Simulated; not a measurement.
# Na3Yb4S8: the cost of one run

Computed with an electronic-structure code (DFT PBEsol, scalar-relativistic, plane waves, PAW, unless a step's input says otherwise).

### Step 1. Starting point

The structure is trigonal, space group R-3m (No. 166). The conventional cell has a = 7.976 Å, b = 7.976 Å, c = 20.400 Å, α = 90.00°, β = 90.00°, γ = 120.00°. Around Yb (site symmetry -3m) lie 6 S at 2.75 Å. S (site symmetry 3m) has 3 Yb at 2.75 Å and 3 Na at 2.99 Å as nearest neighbours. Around Na (site symmetry 2/m) lie 6 S at 2.99 Å. Yb (site symmetry 2/m) is surrounded by 6 S at 2.75 Å. Around S (site symmetry m) lie 3 Yb at 2.75 Å and 2 Na at 2.99 Å.

The input asks for a charge of -1 e on the cell.

As a file:

```xyz
15
Lattice="-3.9882 -2.3026 6.8000 3.9882 -2.3026 6.8000 0.0000 4.6052 6.8000" Properties=species:S:1:pos:R:3 pbc="T T T"
Yb    0.0000    0.0000    0.0000
S     0.0000    0.0000    5.3040
S     0.0000    0.0000   15.0960
Na    0.0000    2.3026    3.4000
Yb    0.0000   -2.3026    6.8000
S     0.0000   -2.3026   12.1040
S     0.0000    2.3026    8.2960
Na    1.9941   -1.1513    3.4000
Yb   -1.9941    1.1513    6.8000
S    -1.9941    1.1513   12.1040
S     1.9941   -1.1513    8.2960
Na   -1.9941   -1.1513    3.4000
Yb    1.9941    1.1513    6.8000
S     1.9941    1.1513   12.1040
S    -1.9941   -1.1513    8.2960
```

### Step 2. Dynamics from the start

File input.yaml:

```yaml
accuracy: low
crystal:
  lattice:
    - [-3.9882, -2.302588, 6.8]
    - [3.9882, -2.302588, 6.8]
    - [0.0, 4.605177, 6.8]
  atoms:
    - { symbol: Yb, position: [0.0, 0.0, 0.0] }
    - { symbol: S, position: [0.26, 0.26, 0.26] }
    - { symbol: S, position: [0.74, 0.74, 0.74] }
    - { symbol: Na, position: [0.0, 0.0, 0.5] }
    - { symbol: Yb, position: [0.5, 0.5, 0.0] }
    - { symbol: S, position: [0.76, 0.76, 0.26] }
    - { symbol: S, position: [0.24, 0.24, 0.74] }
    - { symbol: Na, position: [0.0, 0.5, 0.0] }
    - { symbol: Yb, position: [0.5, 0.0, 0.5] }
    - { symbol: S, position: [0.76, 0.26, 0.76] }
    - { symbol: S, position: [0.24, 0.74, 0.24] }
    - { symbol: Na, position: [0.5, 0.0, 0.0] }
    - { symbol: Yb, position: [0.0, 0.5, 0.5] }
    - { symbol: S, position: [0.26, 0.76, 0.76] }
    - { symbol: S, position: [0.74, 0.24, 0.24] }
total_charge: -1
basis:
  ecutwfc: 420.0
kpoints:
  mp_grid: { grid: [2, 2, 2] }
hamiltonian:
  xc: pbesol
scf:
  occupations: { method: fermi_dirac, width: 0.05 }
  lower_state_search: "off"
md:
  timestep: 2
  n_steps: 290
  ensemble: nvt_langevin
  temperature: 700.0
  initial_velocities: maxwell_boltzmann
  seed: 893887
  friction: 0.05
```

The run is started by

```console
$ dft run input.yaml --threads 2 --pin off --max-ram 5120MiB --backend cpu --events-out ev --progress --plain --runs-dir out
```

Q: Estimate wall time and peak memory on 2 threads of AMD EPYC 9R45 (Zen 5), shared host.

About 21 min, with a peak of 1.6 GiB.
